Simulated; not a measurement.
# N₂ on a two-dimensional sheet of Si of the honeycomb type: bond length against height over the surface

Aim: map the energy of N₂ on a two-dimensional sheet of Si of the honeycomb type (8 atoms of substrate and one adsorbate in a 2 × 2 cell) over two coordinates, and find its wells, ridges and stiffness.

Computed with an electronic-structure code (DFT PBE+D3(BJ), scalar-relativistic, plane waves, PAW, unless a step's input says otherwise).

3 further runs of the same task are left out: 3 set aside as unsound or not needed. Runs told in other sessions of the task aren't counted.

**1. Starting point**

Symmetry: P-3m1, No. 164, trigonal system. The conventional cell has a = 3.848 Å, b = 3.848 Å, c = 28.000 Å, α = 90.00°, β = 90.00°, γ = 120.00°. Si (site symmetry 3m) is surrounded by 3 Si at 2.27 Å.

Coordinates:

```
Si
1.0
     3.84753    0.00000    0.00000
    -1.92376    3.33205    0.00000
     0.00000    0.00000   28.00000
Si
2
Cartesian
  0.0000 2.2214 14.2354
  1.9238 1.1107 13.7646
```

This sheet was relaxed beforehand with the same method; its gap on the mesh is none (metal).

**2. Setting up the map**

Atoms count from 1 in the order of the input.

N2 lies flat over one site of a rigid substrate while its bond length and height are varied.

The axes are (1) distance N9-N10: 8 values from 1.000 to 3.000 Å; (2) height of the N2 axis above the plane of Si1: 8 values from 0.80 to 3.60 Å.

Nothing else is relaxed. Points are written as (first, second).

Below, 8 of the grid's runs; all are launched alike.

**3. The run at (1.269 Å, 2.08 Å)**

A dipole layer in the vacuum cancels the field that periodic copies would set up if the slab's two faces differ.

input.yaml reads:

```yaml
crystal:
  lattice:
    - [7.6950509495, 0.0, 0.0]
    - [-3.8475254748, 6.6641096057, 0.0]
    - [0.0, 0.0, 18.4707979143]
  atoms:
    - { symbol: Si, position: [0.1666666667, 0.3333333333, 0.2420468209] }
    - { symbol: Si, position: [0.1666666667, 0.8333333333, 0.2420468209] }
    - { symbol: Si, position: [0.6666666667, 0.3333333333, 0.2420468209] }
    - { symbol: Si, position: [0.6666666667, 0.8333333333, 0.2420468209] }
    - { symbol: Si, position: [0.3333333333, 0.1666666667, 0.2165580512] }
    - { symbol: Si, position: [0.3333333333, 0.6666666667, 0.2165580512] }
    - { symbol: Si, position: [0.8333333333, 0.1666666667, 0.2165580512] }
    - { symbol: Si, position: [0.8333333333, 0.6666666667, 0.2165580512] }
    - { symbol: "N", position: [0.7023942404, 0.7976057596, 0.3546570075] }
    - { symbol: "N", position: [0.7976057596, 0.7023942404, 0.3546570075] }
basis:
  ecutwfc: 420
kpoints:
  mp_grid: { grid: [6, 6, 1] }
hamiltonian:
  xc: pbe
  pseudopotentials: { kind: paw, paw: { folder: soft_1 } }
  dispersion: d3bj
scf:
  occupations: { method: gaussian, width: 0.1 }
output:
  forces: true
  eigenvalues: true
efield:
  axis: 3
  dipole_correction: true
  ramp_width: 0.04
```

Launch:

```
dft run input.yaml --threads 1 --pin off --max-ram 3072MiB --backend cpu --events-out ev --progress --plain --runs-dir out
```

Standard output (excerpt; [...] marks lines left out):

```text
Warning: RAYON_NUM_THREADS=1 ignored (pool sized by the plan → 1); use --threads N
[...]
Pseudopotentials: kind: paw
Pseudopotential: Si, paw, valence charge 4, recommended cutoff 420 eV (normal), <dir>
Pseudopotential: N, paw, valence charge 5, recommended cutoff 420 eV (normal), <dir>
Functional definition: PBE
[...]
Crystal: 10 atoms, lattice volume = 947.195 Å³
Basis set: ecut = 420 eV, 18439 PW (Γ), exchange–correlation on 108×108×250 points (8 copies of the dense FFT grid, shifted against one another)
Bands: 31, of which v1, the nominal top of the filled ones, is band 21 counted from 1 (20 counted from 0)
Symmetry: 2 space group operations
Space group: Cm (ITA 8), of the structure as read, at distance tolerance 9.8e-5 Å
k-points: 13 of 36 (time reversal used)
[...]
SCF iter   1: F=—  HF=-5850.520892 eV  |F-HF|=—  |Δ(HF+E_count)|=         —  Δρ=2.59e-2  dr2=6.82e0  ethr=3.10e-3  p=0.000 e·Å  D=3.01e-7 V/Å  ΔV_dip=-0.00 eV  dr2_dipole=2.00e-1  V_vac-E_F(+/−)=6.15/6.15 eV  ⟨swp⟩=14.5  Hψ=3255  notcnv=0
[...]
SCF iter  10: F=-5848.852331 eV  HF=-5848.852331 eV  |F-HF|=4.25e-7  |Δ(HF+E_count)|=   2.53e-6  Δρ=2.38e-6  dr2=6.79e-8  ethr=2.38e-10  p=-0.068 e·Å  D=-1.30e-2 V/Å  ΔV_dip=0.24 eV  dr2_dipole=8.31e-12  V_vac-E_F(+/−)=4.98/4.74 eV  ⟨swp⟩=17.8  Hψ=2747  notcnv=0
[...]
SCF converged after 10 iterations
Free energy (F): -5848.852331 eV
[...]
E sigma→0 (E₀):  -5848.844456 eV
Entropy (-TS):   -0.015750 eV (-1.575 meV/atom)
Fermi energy:    -2.734781 eV
Dipole field:    D = -0.012998 V/Å  (p = -0.068038 e·Å, saw-weighted, corrected)
Work function:   Φ+ = 4.9811 eV   Φ− = 4.7410 eV
Levels:          The Fermi level and band energies are counted from a zero that moves with the ramp; work functions are not
[...]
--- Forces (eV/Å), atoms counted from 1 ---
  atom   1  Si     0.02899765    -0.01674180     0.06501692
  atom   2  Si    -0.05976797     0.04653127    -0.08759239
  atom   3  Si    -0.07018125     0.02849494    -0.08759239
  atom   4  Si    -0.53130780     0.30675070     0.27338810
  atom   5  Si    -0.01175321     0.00678572    -0.02228547
  atom   6  Si    -0.09179894    -0.08705013    -0.21386116
  atom   7  Si     0.02948815     0.12302528    -0.21386116
  atom   8  Si     0.78163768    -0.45127873    -0.56805406
[...]
--- Band table (eV; the first three rows and the last of 13) ---
[...]
```

Run time: 40 s. Hardware: 1 thread of Arm Neoverse V1, shared host; peak memory 0.83 GiB.

From the log: work function 4.98 eV (top face), 4.74 eV (bottom face); gap on the mesh 0.06 eV, too small against the smearing to count; dipole along +c -0.068 e·Å per cell.

**4. Point (1.269 Å, 3.00 Å)**

Changes to input.yaml since step 3:

```diff
@@ -14,4 +14,4 @@
     - { symbol: Si, position: [0.8333333333, 0.6666666667, 0.2165580512] }
-    - { symbol: "N", position: [0.7023942404, 0.7976057596, 0.3546570075] }
-    - { symbol: "N", position: [0.7976057596, 0.7023942404, 0.3546570075] }
+    - { symbol: "N", position: [0.7023942404, 0.7976057596, 0.4044653593] }
+    - { symbol: "N", position: [0.7976057596, 0.7023942404, 0.4044653593] }
 basis:
```

Launch:

```
dft run input.yaml --threads 1 --pin off --max-ram 3072MiB --backend cpu --events-out ev --progress --plain --runs-dir out
```

Standard output (excerpt; [...] marks lines left out):

```text
[...]
SCF converged after 9 iterations
Free energy (F): -5849.646059 eV
[...]
E sigma→0 (E₀):  -5849.643952 eV
Entropy (-TS):   -0.004214 eV (-0.421 meV/atom)
Fermi energy:    -2.609649 eV
Dipole field:    D = -0.007324 V/Å  (p = -0.038339 e·Å, saw-weighted, corrected)
Work function:   Φ+ = 4.7725 eV   Φ− = 4.6372 eV
Levels:          The Fermi level and band energies are counted from a zero that moves with the ramp; work functions are not
[...]
--- Forces (eV/Å), atoms counted from 1 ---
  atom   1  Si    -0.01490743     0.00860681     0.01936884
  atom   2  Si    -0.07928794    -0.01562532     0.01400016
  atom   3  Si    -0.02611204     0.07647803     0.01400016
  atom   4  Si    -0.08142080     0.04700832    -0.14411370
  atom   5  Si     0.00939678    -0.00542523     0.01302427
  atom   6  Si     0.05265878    -0.00529615    -0.00222721
  atom   7  Si     0.03091599    -0.04295576    -0.00222721
  atom   8  Si     0.06315397    -0.03646196    -0.15400571
[...]
--- Band table (eV; the first three rows and the last of 13) ---
[...]
```

It took 39 s on 1 thread of Arm Neoverse V1, shared host; peak memory 0.83 GiB.

From the log: work function 4.77 eV (top face), 4.64 eV (bottom face); gap on the mesh 0.13 eV, too small against the smearing to count; dipole along +c -0.038 e·Å per cell.

**5. The run at (1.845 Å, 2.08 Å)**

Changes to input.yaml since step 4:

```diff
@@ -14,4 +14,4 @@
     - { symbol: Si, position: [0.8333333333, 0.6666666667, 0.2165580512] }
-    - { symbol: "N", position: [0.7023942404, 0.7976057596, 0.4044653593] }
-    - { symbol: "N", position: [0.7976057596, 0.7023942404, 0.4044653593] }
+    - { symbol: "N", position: [0.6807859523, 0.8192140477, 0.3546570075] }
+    - { symbol: "N", position: [0.8192140477, 0.6807859523, 0.3546570075] }
 basis:
```

Launch:

```
dft run input.yaml --threads 1 --pin off --max-ram 3072MiB --backend cpu --events-out ev --progress --plain --runs-dir out
```

Standard output (excerpt; [...] marks lines left out):

```text
[...]
SCF converged after 10 iterations
Free energy (F): -5844.225142 eV
[...]
E sigma→0 (E₀):  -5844.217791 eV
Entropy (-TS):   -0.014703 eV (-1.470 meV/atom)
Fermi energy:    -3.222167 eV
Dipole field:    D = -0.084163 V/Å  (p = -0.440556 e·Å, saw-weighted, corrected)
Work function:   Φ+ = 6.1521 eV   Φ− = 4.5976 eV
Levels:          The Fermi level and band energies are counted from a zero that moves with the ramp; work functions are not
[...]
--- Forces (eV/Å), atoms counted from 1 ---
  atom   1  Si    -0.03441137     0.01986741     0.01711970
  atom   2  Si     0.22138208    -0.01208233     0.06394456
  atom   3  Si     0.12115464    -0.18568134     0.06394456
  atom   4  Si     0.02369093    -0.01367796     3.21927111
  atom   5  Si    -0.03018578     0.01742777    -0.02796676
  atom   6  Si    -0.50431449    -0.17002001    -0.20050167
  atom   7  Si    -0.10491560     0.52175917    -0.20050167
  atom   8  Si     0.45378585    -0.26199338     1.25277600
[...]
--- Band table (eV; the first three rows and the last of 13) ---
[...]
```

It took 40 s on 1 thread of Arm Neoverse V1, shared host; peak memory 0.83 GiB.

Read from this run: work function 6.15 eV (top face), 4.60 eV (bottom face); gap on the mesh 0.07 eV, too small against the smearing to count; dipole along +c -0.441 e·Å per cell.

**6. Point (1.269 Å, 2.60 Å)**

Changes to input.yaml since step 5:

```diff
@@ -14,4 +14,4 @@
     - { symbol: Si, position: [0.8333333333, 0.6666666667, 0.2165580512] }
-    - { symbol: "N", position: [0.6807859523, 0.8192140477, 0.3546570075] }
-    - { symbol: "N", position: [0.8192140477, 0.6807859523, 0.3546570075] }
+    - { symbol: "N", position: [0.7023942404, 0.7976057596, 0.3828095541] }
+    - { symbol: "N", position: [0.7976057596, 0.7023942404, 0.3828095541] }
 basis:
```

Launch:

```
dft run input.yaml --threads 1 --pin off --max-ram 3072MiB --backend cpu --events-out ev --progress --plain --runs-dir out
```

Standard output (excerpt; [...] marks lines left out):

```text
Warning: RAYON_NUM_THREADS=1 ignored (pool sized by the plan → 1); use --threads N
[...]
[... 4 set-up lines as earlier in the session ...]
[...]
Crystal: 10 atoms, lattice volume = 947.195 Å³
Basis set: ecut = 420 eV, 18439 PW (Γ), exchange–correlation on 108×108×250 points (8 copies of the dense FFT grid, shifted against one another)
Bands: 31, of which v1, the nominal top of the filled ones, is band 21 counted from 1 (20 counted from 0)
[... 2 set-up lines as earlier in the session ...]
k-points: 13 of 36 (time reversal used)
[...]
SCF converged after 11 iterations
Free energy (F): -5849.457760 eV
[...]
E sigma→0 (E₀):  -5849.457459 eV
Entropy (-TS):   -0.000603 eV (-0.060 meV/atom)
Fermi energy:    -2.649725 eV
Dipole field:    D = -0.008288 V/Å  (p = -0.043381 e·Å, saw-weighted, corrected)
Work function:   Φ+ = 4.8328 eV   Φ− = 4.6798 eV
Levels:          The Fermi level and band energies are counted from a zero that moves with the ramp; work functions are not
[...]
--- Forces (eV/Å), atoms counted from 1 ---
  atom   1  Si    -0.00335597     0.00193757     0.03711007
  atom   2  Si    -0.13494844    -0.02752138    -0.00599514
  atom   3  Si    -0.04364001     0.13062947    -0.00599514
  atom   4  Si    -0.22270059     0.12857625    -0.32186517
  atom   5  Si    -0.00592082     0.00341839     0.01713923
  atom   6  Si     0.07301024    -0.01036576    -0.04214255
  atom   7  Si     0.04548213    -0.05804585    -0.04214255
  atom   8  Si     0.20668409    -0.11932912    -0.40441918
[...]
--- Band table (eV; the first three rows and the last of 13) ---
[...]
```

Run time: 41 s. Hardware: 1 thread of Arm Neoverse V1, shared host; peak memory 0.83 GiB.

From the log: gap on the mesh 0.31 eV (a mesh can miss band crossings, so it may be none); dipole along +c -0.043 e·Å per cell.

(Continued in part 2 of 2.)
